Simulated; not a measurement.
# H2NO: atomisation energy

How much energy holds H2NO together? A script is to give an atomisation energy; the system is H2NO. SMILES: N[O].

Program: an electronic-structure code, driven from Python. Level of theory: CAM-B3LYP/aug-cc-pVDZ. These are calculated values, not measurements.

### Step 1. Starting point

Bond lengths: N1–O2 1.353 Å, N1–H3 1.044 Å, N1–H4 1.044 Å. Angles: O2–N1–H3 106.7°, O2–N1–H4 106.7°, H3–N1–H4 106.7°.

No structure file is read: the coordinates are typed or built in the script.

### Step 2. The script

File h2no.py:

```python
"""Atomisation energy of H2NO at the given geometry."""

from collections import Counter

import dft
from ase import Atoms


def energy(molecule, charge=0, unpaired=0):
    calc = (
        molecule.calculation()
        .basis(gaussian="aug-cc-pVDZ")
        .functional("cam_b3lyp")
    )
    if charge:
        calc = calc.charge(charge)
    if unpaired:
        calc = calc.spin("collinear", total=unpaired)
    report = calc.run(threads=1).report
    if report["published_state_doubts"]:
        print("  doubts:", report["published_state_doubts"])
    return report["free_energy_ev"]

atoms = Atoms(["N", "O", "H", "H"], positions=[
    (-0.0915, 0.0066, 0.3189),
    (1.1913, -0.0171, -0.1113),
    (-0.5606, -0.8325, -0.0895),
    (-0.5392, 0.843, -0.118),
])
h2no = dft.Crystal.molecule_from_ase(atoms)

# unpaired electrons of the ground-state atoms
unpaired = {"N": 3, "O": 2, "H": 1}
counts = Counter(site.symbol for site in h2no.cartesian_sites)
atom_energy = {s: energy(dft.Crystal.molecule().atom(s, (0, 0, 0)), 0, unpaired[s]) for s in counts}
whole = energy(h2no, 0, 1)
for s, e in atom_energy.items():
    print(f"{s:2s} x{counts[s]}  {e:14.5f} eV")
print(f"H2NO: {whole:.5f} eV")
split = sum(counts[s] * e for s, e in atom_energy.items()) - whole
print(f"atomisation energy (no zero-point term): {23.060548 * split:.1f} kcal/mol, {split / sum(counts.values()):.3f} eV an atom")
```

### Step 3. The run

The run is started by

```
> python h2no.py
```

The log of the run:

```text
N  x1     -1484.98944 eV
O  x1     -2042.32378 eV
H  x2       -13.55985 eV
H2NO: -3566.17983 eV
atomisation energy (no zero-point term): 270.9 kcal/mol, 2.937 eV an atom
```

It took 3.4 s on 1 thread of Arm Neoverse V1, shared host; peak memory 0.19 GiB.

### Step 4. What each run gave

One row for each of the 4 runs:

| run | system | unpaired or total moment | energy (eV) | <S²> | SCF cycles | CPU time (s) |
| --- | --- | --- | --- | --- | --- | --- |
| 1 | N | 3 | -1484.9894 | 3.75 | 13 | 0.22 |
| 2 | O | 2 | -2042.3238 | 2.00 | 12 | 0.2 |
| 3 | H | 1 | -13.5598 | 0.75 | 10 | 0.11 |
| 4 | H2NO | 1 | -3566.1798 | 0.75 | 23 | 2.4 |

Totals carry meaning only in balanced differences at one level of theory.

### Step 5. Summary of results

| quantity | value |
| --- | --- |
| atomisation energy, no zero point | 270.9 kcal/mol |
| runs compared | 4 |

**Reading.** Zero-point motion and spin-orbit terms of the atoms are left out, and both would lower it. 270.9 kcal/mol from the electronic energies, without the zero-point term. The geometry is a force-field or estimated start, not a minimum of this method, and the basis set is short of its limit. All parts are taken at fixed geometry, without zero-point energy. The species is open-shell (spin multiplicity 2).
